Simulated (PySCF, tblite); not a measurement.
**C₃H₉BGeO₂: geometry, infrared bands and NMR shifts**

Wanted: the infrared bands and NMR shifts of C₃H₉BGeO₂ (`[GeH3][O][C@H]1CBOC1`), by calculation.

Computed with tblite 0.8.0 and PySCF 2.14.0, with density-fitted response routines of our own, on a single molecule in the gas phase. Atoms are numbered from 0 throughout.

### Step 1. The molecule as given

16 atoms, charge 0, multiplicity 1; geometry from: force field or distance geometry start.

Bonds of the start (Å): Ge0–O1 1.77, O1–C2 1.35, C2–C3 1.49, C3–B4 1.59, B4–O5 1.45, O5–C6 1.39, C6–C2 1.49, Ge0–H7 1.54, Ge0–H8 1.57, Ge0–H9 1.55, C2–H10 1.12, C3–H11 1.11, C3–H12 1.09, B4–H13 1.18, C6–H14 1.11, C6–H15 1.13.

### Step 2. Relaxing the molecule with GFN2-xTB

The job: settings as JSON, then the geometry in Å.

```
{"job": {"kind": "relax", "xc": "GFN2-xTB", "basis": "xTB"}, "charge": 0, "multiplicity": 1}
Ge     2.502500    -0.068200    -0.478400
O      1.154600    -0.628100     0.517000
C     -0.037600    -0.033200     0.327100
C     -1.169000    -0.923900    -0.069200
B     -2.388600     0.061000     0.178000
O     -1.973100     0.931700     1.253900
C     -0.624700     0.684700     1.496100
H      3.809300     0.162500     0.303100
H      2.121300     1.252700    -1.228000
H      2.716300    -1.125300    -1.587300
H      0.091800     0.727700    -0.480200
H     -1.300800    -1.745800     0.661800
H     -1.133100    -1.278300    -1.100400
H     -3.232300     0.226600    -0.636600
H     -0.441600     0.097500     2.420000
H     -0.102700     1.667400     1.679100
```

On the command line:

```bash
$ OMP_NUM_THREADS=1 python probes_run.py task.json out
```

One launch serves the whole session: the jobs run in the order shown.

**Question.** This job is followed by: GFN2-xTB harmonic vibrations, gas phase; GIAO PBE0/pcSseg-1 NMR shielding, non-relativistic, gas phase. Predict these results of the whole session: strongest single infrared mode (GFN2-xTB); zero-point energy (GFN2-xTB); 13C shifts against TMS (PBE0/pcSseg-1); 1H shifts against TMS (PBE0/pcSseg-1, means over atoms taken as alike); 73Ge shifts against GeMe4 (PBE0/pcSseg-1); 17O shifts against H2O (PBE0/pcSseg-1); 11B shifts against BF3·OEt2 (PBE0/pcSseg-1).

As calculated:

| quantity | value |
| --- | --- |
| strongest single infrared mode (GFN2-xTB) | 1976 cm⁻¹, 518 km/mol |
| zero-point energy (GFN2-xTB) | 71.8 kcal/mol |
| 13C shifts against TMS (PBE0/pcSseg-1) | 89.0, 79.1, 33.8 ppm |
| 1H shifts against TMS (PBE0/pcSseg-1, means over atoms taken as alike) | 5.29, 4.98, 4.75, 4.66, 4.55, 1.74, 1.33 ppm |
| 73Ge shifts against GeMe4 (PBE0/pcSseg-1) | -91 ppm |
| 17O shifts against H2O (PBE0/pcSseg-1) | 230.9, 41.9 ppm |
| 11B shifts against BF3·OEt2 (PBE0/pcSseg-1) | 49.8 ppm |

The optimisation took 121 steps and gained 0.955 eV; among the close pairs (by a distance rule), B4–O5 changed most, from 1.445 to 1.329 Å. The lowest mode is imaginary (43i cm⁻¹), so the xTB geometry is not a minimum. The strongest single mode, at 1976 cm⁻¹, moves mainly H9 and H8. GFN2-xTB is a fitted tight-binding method: band positions and strengths are rough. Its intensities can rank the bands wrongly. C6 (sp3 CH2 bonded to O) lies farthest downfield among carbon, at 89.0 ppm; pulled downfield by the heteroatom. At PBE0/pcSseg-1: Shielding is most anisotropic at O5 (span 391 ppm, paramagnetic term -286 ppm). Spin-orbit coupling is left out, which matters for shieldings and couplings at and beside the heavy atoms.

Wall-clock with 16 atoms in the input: PBE0/pcSseg-1 NMR shielding in PySCF, 56 s, on one thread of Arm Neoverse N1. The hosts were shared with other jobs.
